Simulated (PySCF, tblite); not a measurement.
# C5H13PSi: geometry, infrared bands and NMR shifts

Wanted: the infrared bands and NMR shifts of C5H13PSi (`C=C[P@](=C)(C)C[SiH3]`), by calculation.

Programs: tblite 0.8.0 and PySCF 2.14.0, with density-fitted response routines of our own. Each step states its level of theory. These are calculated values for one molecule in the gas phase, unless marked as measured. Atoms count from 0, in the outputs and in this text.

## 1. Starting geometry

20 atoms, charge 0, multiplicity 1; geometry from: force field or distance geometry start.

Bonds of the start (Å): C0–C1 1.33, C1–P2 1.77, P2–C3 1.64, P2–C4 1.83, P2–C5 1.77, C5–Si6 1.87, C0–H7 1.09, C0–H8 1.08, C1–H9 1.10, C3–H10 1.08, C3–H11 1.09, C4–H12 1.12, C4–H13 1.11, C4–H14 1.12, C5–H15 1.12, C5–H16 1.12, Si6–H17 1.45, Si6–H18 1.48, Si6–H19 1.48.

## 2. Relaxing the molecule with GFN2-xTB

Job settings and geometry (Å):

```
{"job": {"kind": "relax", "xc": "GFN2-xTB", "basis": "xTB"}, "charge": 0, "multiplicity": 1}
C     -0.670100     2.072000     1.295500
C     -1.238200     0.908800     0.970300
P     -0.534500    -0.266700    -0.146700
C     -0.340200     0.420900    -1.620000
C     -1.720400    -1.648300    -0.358500
C      1.011800    -0.977900     0.349300
Si     2.435100     0.151700    -0.073100
H     -1.167500     2.738300     2.007700
H      0.267600     2.405800     0.874600
H     -2.184200     0.672300     1.470900
H     -1.027700     1.183700    -1.942000
H      0.482700     0.077400    -2.241700
H     -2.202900    -1.913600     0.618000
H     -1.229000    -2.555200    -0.755600
H     -2.523300    -1.256700    -1.041000
H      1.037700    -1.354800     1.404900
H      1.167100    -1.889400    -0.288300
H      1.911500     1.410200    -0.558900
H      3.242800     0.300100     1.152900
H      3.276400    -0.467900    -1.121400
```

Command:

```
OMP_NUM_THREADS=1 python probes_run.py task.json out
```

One launch serves the whole session: the jobs run in the order shown.

The program printed:

```text
step      E/eV     max force
  0    -583.44618    2.495
  1    -583.70003    0.908
  2    -583.78470    0.804
  3    -583.85640    0.761
  4    -583.93585    0.775
  5    -583.99802    0.682
  6    -584.05345    0.674
  7    -584.11183    0.728
  8    -584.16689    0.679
  9    -584.20701    0.490
 10    -584.22524    0.294
 11    -584.23783    0.321
 12    -584.25321    0.302
 13    -584.26895    0.325
 14    -584.28279    0.296
 15    -584.29402    0.236
 16    -584.30343    0.289
 17    -584.31272    0.287
 18    -584.32246    0.204
 19    -584.33114    0.232
 20    -584.33926    0.245
 21    -584.34741    0.200
 22    -584.35492    0.168
 23    -584.36032    0.166
 24    -584.36399    0.148
 25    -584.36685    0.128
 26    -584.36921    0.107
 27    -584.37102    0.116
 28    -584.37245    0.095
 29    -584.37388    0.103
 30    -584.37549    0.098
 31    -584.37712    0.092
 32    -584.37849    0.076
 33    -584.37958    0.070
 34    -584.38057    0.089
 35    -584.38167    0.089
 36    -584.38298    0.083
 37    -584.38454    0.085
 38    -584.38638    0.109
 39    -584.38844    0.126
 40    -584.39052    0.120
 41    -584.39234    0.098
 42    -584.39395    0.084
 43    -584.39558    0.093
 44    -584.39722    0.104
 45    -584.39867    0.097
 46    -584.39983    0.090
 47    -584.40082    0.114
 48    -584.40213    0.128
 49    -584.40375    0.102
 50    -584.40583    0.084
 51    -584.40662    0.076
 52    -584.40795    0.082
 53    -584.40925    0.088
 54    -584.41074    0.098
 55    -584.41180    0.073
 56    -584.41256    0.126
 57    -584.41346    0.075
 58    -584.41479    0.059
 59    -584.41610    0.064
 60    -584.41744    0.085
 61    -584.41843    0.076
 62    -584.41959    0.071
 63    -584.42098    0.069
 64    -584.42230    0.069
 65    -584.42331    0.079
 66    -584.42414    0.066
 67    -584.42507    0.086
 68    -584.42637    0.068
 69    -584.42816    0.104
 70    -584.43020    0.148
 71    -584.43249    0.118
 72    -584.43550    0.106
 73    -584.43729    0.136
 74    -584.44009    0.244
 75    -584.44238    0.109
 76    -584.44569    0.109
 77    -584.44771    0.174
 78    -584.45053    0.172
 79    -584.45408    0.169
 80    -584.45860    0.157
 81    -584.46207    0.182
 82    -584.45960    0.464
 83    -584.46657    0.118
 84    -584.46764    0.090
 85    -584.46975    0.113
 86    -584.47146    0.144
 87    -584.47367    0.134
 88    -584.47542    0.083
 89    -584.47689    0.087
 90    -584.47810    0.142
 91    -584.47931    0.094
 92    -584.48069    0.089
 93    -584.48167    0.049
 94    -584.48217    0.060
 95    -584.48276    0.069
 96    -584.48353    0.082
 97    -584.48484    0.113
 98    -584.48640    0.109
 99    -584.48768    0.081
100    -584.48840    0.054
101    -584.48886    0.049
102    -584.48942    0.066
103    -584.49025    0.100
104    -584.49130    0.099
105    -584.49222    0.073
106    -584.49266    0.050
107    -584.49301    0.044
108    -584.49338    0.051
109    -584.49378    0.046
110    -584.49414    0.050
111    -584.49452    0.053
112    -584.49498    0.059
113    -584.49549    0.060
114    -584.49591    0.049
115    -584.49621    0.040
116    -584.49645    0.042
117    -584.49668    0.038
118    -584.49691    0.049
119    -584.49717    0.045
120    -584.49745    0.055
121    -584.49776    0.053
122    -584.49804    0.032
123    -584.49831    0.030
124    -584.49859    0.039
125    -584.49895    0.056
126    -584.49928    0.050
127    -584.49952    0.035
128    -584.49966    0.026
129    -584.49979    0.031
130    -584.49996    0.031
131    -584.50017    0.028
132    -584.50031    0.024
133    -584.50041    0.020
134    -584.50051    0.028
135    -584.50065    0.027
136    -584.50081    0.029
137    -584.50095    0.032
138    -584.50109    0.025
139    -584.50124    0.027
140    -584.50140    0.025
141    -584.50155    0.027
142    -584.50167    0.021
143    -584.50175    0.023
144    -584.50183    0.023
145    -584.50193    0.020
146    -584.50203    0.018
147    -584.50213    0.025
148    -584.50222    0.029
149    -584.50234    0.033
150    -584.50249    0.028
151    -584.50261    0.023
152    -584.50270    0.014
153    -584.50275    0.011
154    -584.50279    0.011
155    -584.50282    0.011
156    -584.50285    0.018
157    -584.50288    0.019
158    -584.50292    0.017
159    -584.50295    0.011
160    -584.50298    0.011
161    -584.50300    0.008
```

Step by step: (not every step is listed)

```
step  energy from step 0 (eV)  largest force (eV/Å)
   0                   0.0000                2.4953
   1                  -0.2538                0.9080
   2                  -0.3385                0.8035
   3                  -0.4102                0.7612
   4                  -0.4897                0.7754
   5                  -0.5518                0.6823
   6                  -0.6073                0.6739
   7                  -0.6657                0.7276
   8                  -0.7207                0.6786
  22                  -0.9087                0.1681
  36                  -0.9368                0.0829
  50                  -0.9597                0.0841
  64                  -0.9761                0.0693
  78                  -1.0043                0.1718
  92                  -1.0345                0.0891
 106                  -1.0465                0.0497
 120                  -1.0513                0.0552
 134                  -1.0543                0.0277
 148                  -1.0560                0.0288
 156                  -1.0567                0.0184
 157                  -1.0567                0.0187
 158                  -1.0567                0.0168
 159                  -1.0568                0.0114
 160                  -1.0568                0.0114
 161                  -1.0568                0.0079
```

Distances of close pairs at the start and the end, largest changes first:

```
  bond  before (Å)  after (Å)  change (Å)
 P2–C3       1.637      1.702      +0.065
 P2–C4       1.833      1.885      +0.052
 P2–C5       1.773      1.820      +0.047
 C1–P2       1.768      1.806      +0.038
C5–Si6       1.866      1.904      +0.038
C4–H14       1.124      1.091      -0.033
C4–H12       1.121      1.088      -0.033
C5–H16       1.123      1.092      -0.032
```

The final coordinates are the input of the step that follows.

## 3. Vibrational analysis with GFN2-xTB

Job settings and geometry (Å):

```
{"job": {"kind": "ir", "xc": "GFN2-xTB", "basis": "xTB"}, "charge": 0, "multiplicity": 1}
C     -0.881709     2.163108     0.864552
C     -1.050499     0.854538     0.946545
P     -0.485043    -0.240277    -0.373765
C     -0.104052     0.684025    -1.751515
C     -1.761208    -1.612748    -0.171423
C      1.000905    -1.072605     0.268102
Si     2.495485     0.106011     0.235732
H     -1.206544     2.843508     1.636055
H     -0.413327     2.587535    -0.009174
H     -1.525091     0.386256     1.801818
H     -0.996464     1.161697    -2.158253
H      0.372390     0.057250    -2.506406
H     -1.789927    -2.024371     0.835672
H     -1.524533    -2.409231    -0.878368
H     -2.742304    -1.208028    -0.423856
H      0.785989    -1.426711     1.278030
H      1.180213    -1.948355    -0.358424
H      2.155112     1.339078     0.942554
H      3.570629    -0.590972     0.955544
H      2.914830     0.360970    -1.136457
```

The program printed:

```text
mode    cm-1     km/mol
  1      57.1      1.21
  2      79.1      0.10
  3     112.6      1.87
  4     145.5      3.18
  5     174.4      0.39
  6     189.1      4.35
  7     201.9      1.29
  8     220.2      3.77
  9     251.6      3.00
 10     276.8      2.42
 11     344.0     10.33
 12     397.7     11.38
 13     502.3     18.46
 14     527.0     21.93
 15     548.7      4.15
 16     642.6     89.70
 17     670.9     29.13
 18     691.6     34.74
 19     713.7     26.64
 20     752.1      5.25
 21     762.0    162.65
 22     779.3    173.98
 23     789.4    459.45
 24     798.8     67.97
 25     799.7      9.94
 26     817.6     69.08
 27     901.4     13.68
 28     908.3     66.07
 29     975.0     32.22
 30     995.3     64.63
 31    1012.1     22.38
 32    1031.7     79.39
 33    1120.9     47.86
 34    1233.6      4.46
 35    1305.1      1.61
 36    1368.8      4.26
 37    1402.6      1.10
 38    1414.9      1.04
 39    1439.5      1.46
 40    1450.4      2.26
 41    1662.5      3.40
 42    2215.7    357.43
 43    2280.2    205.81
 44    2318.9    226.33
 45    2937.4     54.04
 46    2946.4     38.51
 47    2952.2     62.32
 48    2956.3      8.26
 49    2983.7      7.87
 50    2984.8     25.70
 51    2996.3     19.29
 52    3014.1     35.62
 53    3079.3     17.29
 54    3112.0     23.88
```

Which atoms move in the most intense modes:

```
cm⁻¹  km/mol                                  atoms
 643    89.7                       C4 34 %, P2 22 %
 762   162.7                     H19 41 %, H17 29 %
 779   174.0                     H18 50 %, H17 30 %
 789   459.4  H18 18 %, H19 16 %, Si6 15 %, C5 13 %
1032    79.4   P2 25 %, H16 22 %, C3 15 %, H15 15 %
2216   357.4                               H18 97 %
2280   205.8                               H17 96 %
2319   226.3                               H19 96 %
```

## 4. Shielding tensors: PBE0/pcSseg-1

The job, as its differences from that of step 3:

```diff
@@ -1,2 +1,2 @@
-{"job": {"kind": "ir", "xc": "GFN2-xTB", "basis": "xTB"}, "charge": 0, "multiplicity": 1}
+{"job": {"kind": "nmr", "xc": "PBE0", "basis": "pcSseg-1"}, "charge": 0, "multiplicity": 1}
 C     -0.881709     2.163108     0.864552
```

Method: GIAO PBE0/pcSseg-1 NMR shielding, non-relativistic, gas phase.

The program printed:

```text
coarse grid: 16744 points
cycle   1  E = -828.4358077037  dE =  5.959e-01  |g| = 5.861e-01  |ddm| = 3.955e+00
cycle   2  E = -828.3791392993  dE =  5.667e-02  |g| = 7.215e-01  |ddm| = 1.877e+00
cycle   3  E = -828.5215815446  dE = -1.424e-01  |g| = 1.309e-01  |ddm| = 1.342e+00
cycle   4  E = -828.5261833375  dE = -4.602e-03  |g| = 2.960e-02  |ddm| = 1.947e-01
cycle   5  E = -828.5263601437  dE = -1.768e-04  |g| = 1.499e-02  |ddm| = 3.849e-02
cycle   6  E = -828.5264179330  dE = -5.779e-05  |g| = 2.352e-03  |ddm| = 1.415e-02
cycle   7  E = -828.5264192295  dE = -1.296e-06  |g| = 6.408e-04  |ddm| = 2.415e-03
final grid: 149728 points
cycle   8  E = -828.5691839256  dE = -3.433e-05  |g| = 8.577e-03  |ddm| = 3.582e-02
cycle   9  E = -828.5691786665  dE =  5.259e-06  |g| = 9.786e-03  |ddm| = 1.744e-02
cycle  10  E = -828.5692025315  dE = -2.387e-05  |g| = 9.073e-04  |ddm| = 1.021e-02
cycle  11  E = -828.5692027362  dE = -2.046e-07  |g| = 2.865e-04  |ddm| = 1.524e-03
cycle  12  E = -828.5692027562  dE = -2.008e-08  |g| = 9.907e-05  |ddm| = 4.190e-04
cycle  13  E = -828.5692027587  dE = -2.427e-09  |g| = 2.579e-05  |ddm| = 1.092e-04
cycle  14  E = -828.5692027588  dE = -1.592e-10  |g| = 7.356e-06  |ddm| = 3.010e-05
converged SCF energy = -828.5692027588

GIAO shielding tensors (ppm)
atom      isotropic    diamagn.    paramagn.     s11        s22        s33       span
  0 C       41.294     255.056    -213.762    -87.644     34.085    177.441    265.085
  1 C       46.740     265.247    -218.508    -64.503     56.675    148.048    212.551
  2 P      329.059     967.672    -638.613    244.508    313.446    429.223    184.715
  3 C      191.193     255.097     -63.904    172.126    191.291    210.162     38.037
  4 C      156.483     256.541    -100.058    138.319    144.380    186.751     48.432
  5 C      175.467     260.871     -85.404    155.760    175.939    194.701     38.940
  6 Si     431.967     879.766    -447.799    410.485    424.285    461.131     50.647
  7 H       25.101      29.140      -4.039     21.776     25.095     28.433      6.657
  8 H       24.258      32.583      -8.325     19.922     22.927     29.924     10.002
  9 H       25.614      34.214      -8.601     23.559     24.778     28.504      4.945
 10 H       32.086      31.977       0.110     26.775     28.800     40.683     13.908
 11 H       32.083      32.545      -0.462     26.843     30.549     38.855     12.012
 12 H       30.154      32.762      -2.608     26.447     28.004     36.011      9.564
 13 H       30.515      31.657      -1.142     27.315     28.554     35.675      8.360
 14 H       30.457      31.335      -0.879     27.082     28.077     36.211      9.129
 15 H       30.963      34.341      -3.378     26.042     29.434     37.414     11.372
 16 H       30.271      33.281      -3.010     26.305     28.684     35.824      9.519
 17 H       27.882      29.804      -1.923     23.551     28.292     31.801      8.250
 18 H       27.927      28.642      -0.715     24.279     25.290     34.211      9.932
 19 H       27.516      29.325      -1.808     23.075     26.997     32.477      9.403
```

Wall time 19 s (1 thread of AMD EPYC 9R45, shared host); peak memory 0.89 GiB.

Shifts follow as δ = σ(reference) − σ, with reference shieldings (ppm) from runs at the same level and on the same kind of geometry: ¹H TMS 31.72, ¹³C TMS 186.9, ²⁹Si TMS 349.2, ³¹P H3PO4 318.4. The references are single molecules in the gas phase. Atoms listed in one row are averaged.

```
        atoms                                                      environment  σ (ppm)  δ (ppm)  δ scaled to CDCl3
           C0                                             terminal =CH2 carbon     41.3    145.6              140.2
           C1                                                        alkene CH     46.7    140.2              134.9
           C4                                        methyl carbon bonded to P    156.5     30.4               27.8
           C5                                       sp3 CH2 bonded to P and Si    175.5     11.5                9.3
           C3                carbon double-bonded to a heavier main-group atom    191.2     -4.3               -6.1
           H8                               hydrogen on a terminal =CH2 carbon    24.26     7.46               7.14
           H7                               hydrogen on a terminal =CH2 carbon    25.10     6.62               6.34
           H9                                         hydrogen on an alkene CH    25.61     6.10               5.86
H17, H18, H19                                hydrogen on a silicon bonded to C    27.77     3.94                  –
          H16                        hydrogen on an sp3 CH2 bonded to P and Si    30.27     1.45               1.47
H12, H13, H14                          hydrogen on a methyl carbon bonded to P    30.38     1.34               1.37
          H15                        hydrogen on an sp3 CH2 bonded to P and Si    30.96     0.75               0.82
     H10, H11  hydrogen on a carbon double-bonded to a heavier main-group atom    32.08    -0.37              -0.24
           P2                                         phosphorus bonded to 4 C    329.1    -10.7                  –
          Si6                                         silicon bonded to C, 3 H    432.0    -82.8                  –
```

The scaled column applies a straight-line fit of computed shieldings to shifts measured in CDCl3 (root-mean-square error 0.16 ppm for H, 1.9 ppm for C).

Charges from the same density, by scheme (e):

```
atoms  Mulliken    IAO  Hirshfeld  ESP fit
   C0     -0.07  -0.26      -0.06    -0.27
   C1     -0.40  -0.39      -0.09    -0.26
   P2      0.39   1.20       0.37     0.85
   C3     -0.55  -0.93      -0.31    -1.03
   C4     -0.43  -0.67      -0.17    -0.94
   C5     -0.66  -0.76      -0.20    -0.47
  Si6      0.54   0.61       0.30     0.35
```

Mayer bond orders: C0–C1 1.97, C1–P2 0.90, P2–C3 1.58, P2–C4 0.88, P2–C5 0.96, C5–Si6 0.86.

## 5. Results

```
                                 quantity                                                value
strongest single infrared mode (GFN2-xTB)                                 789 cm⁻¹, 459 km/mol
             zero-point energy (GFN2-xTB)                                        96.1 kcal/mol
   ¹³C shifts against TMS (PBE0/pcSseg-1)                   145.6, 140.2, 30.4, 11.5, -4.3 ppm
    ¹H shifts against TMS (PBE0/pcSseg-1)  7.46, 6.62, 6.10, 3.94, 1.45, 1.34, 0.75, -0.37 ppm
 ³¹P shifts against H3PO4 (PBE0/pcSseg-1)                                            -10.7 ppm
  ²⁹Si shifts against TMS (PBE0/pcSseg-1)                                            -82.8 ppm
```

What this shows: Relaxing lowered the energy by 1.057 eV in 161 steps; the bonded pair that moved most is P2–C3, from 1.637 to 1.702 Å. All 54 modes are real, so the xTB geometry is a minimum. The strongest single mode, at 789 cm⁻¹, has its largest shares on H18, H19, Si6 and C5 (the list is cut at 4 atoms). Unscaled tight-binding wavenumbers are off by several per cent, some by more. Its intensities can rank the bands wrongly. The most deshielded carbon is C0 (terminal =CH2 carbon), at 145.6 ppm: as expected for a trigonal carbon in a double bond. At PBE0/pcSseg-1: Shielding is most anisotropic at C0 (span 265 ppm, paramagnetic term -214 ppm).
